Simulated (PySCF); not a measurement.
# RbCl (SMILES [Cl][Rb]): revPBE/def2-TZVPP (core potential)

What is the vertical ionisation energy of RbCl at revPBE/def2-TZVPP (core potential)? The job is set up through a Python script.

The calculation is run with PySCF 2.14.0.

8 further runs of the same task are left out: 2 that didn't finish, 6 set aside as unsound or not needed.

## Step 1: Starting point

RbCl has 2 atoms, charge 0, and is taken as a singlet. As SMILES, `[Cl][Rb]`. Geometry: relaxed at PBE0-D4/def2-TZVP.

Bond lengths: Cl1–Rb2 2.844 Å.

## Step 2: The energy at revPBE/def2-TZVPP (core potential)

run.py

```python
from pyscf import gto, dft

mol = gto.Mole()
mol.atom = [
    ('Cl', (0.000000, 0.000000, -0.064480)),
    ('Rb', (-0.000000, -0.000000, 2.779300)),
]
mol.max_memory = 1860
mol.verbose = 3
mol.ecp = {'Rb': 'def2-svp'}
mol.spin = 0
mol.basis = 'def2-tzvpp'
mol.build()

mf = dft.RKS(mol, xc='revpbe')
mf.grids.level = 5
mf.conv_tol = 1e-10
mf.kernel()
if not mf.converged:
    mf = mf.newton().run(mf.mo_coeff, mf.mo_occ)

etot = mf.e_tot
print('Final energy', etot)
```

The run is started by

```console
OMP_NUM_THREADS=1 python run.py
```

Output:

```text
converged SCF energy = -484.324600345287
Final energy -484.32460034528674
```

Run time: 5.7 s. Hardware: 1 thread of Arm Neoverse V1, shared host; peak memory 0.38 GiB.

## Step 3: The doublet cation, same level

run.py

```python
from pyscf import gto, dft

molecule = gto.M(
    atom='''
Cl   0.000000   0.000000  -0.064480
Rb   0.000000   0.000000   2.779300
''',
    ecp={'Rb': 'def2-svp'},
    verbose=3,
    spin=1,
    basis='def2-tzvpp',
    max_memory=1860,
    charge=1,
)

mf = dft.UKS(molecule)
mf.xc = 'revpbe'
mf.grids.level = 5
mf.conv_tol = 1e-10
mf.kernel()
if not mf.converged:
    mf = mf.newton().run(mf.mo_coeff, mf.mo_occ)

energy = mf.e_tot
print(f'total energy: {energy:.8f} hartree')
```

The run is started by

```console
OMP_NUM_THREADS=1 python run.py
```

Output:

```text
converged SCF energy = -484.013283443109  <S^2> = 0.75328878  2S+1 = 2.0032861
total energy: -484.01328344 hartree
```

Wall time 9 s (1 thread of Arm Neoverse V1, shared host); peak memory 0.39 GiB.

## Step 4: Results

Level: revPBE/def2-TZVPP (core potential).

| quantity | value |
| --- | --- |
| singlet RbCl: total energy | -484.32460 Eh |
| singlet RbCl: dipole moment | 10.44 D |
| singlet RbCl: HOMO energy | -4.53 eV |
| singlet RbCl: LUMO energy | -1.95 eV |
| singlet RbCl: HOMO–LUMO gap | 2.58 eV |
| doublet cation: total energy | -484.01328 Eh |
| doublet cation: HOMO energy (highest over α and β) | -12.99 eV |
| doublet cation: LUMO energy (lowest over α and β) | -12.51 eV |
| doublet cation: ⟨S²⟩ | 0.753 |
| vertical ionisation energy (to the doublet cation) | 8.471 eV |

What this shows: Removing an electron at fixed nuclei costs 8.47 eV (817 kJ/mol). The negative HOMO energy of the first species, 4.53 eV, lies 3.94 eV below that difference.
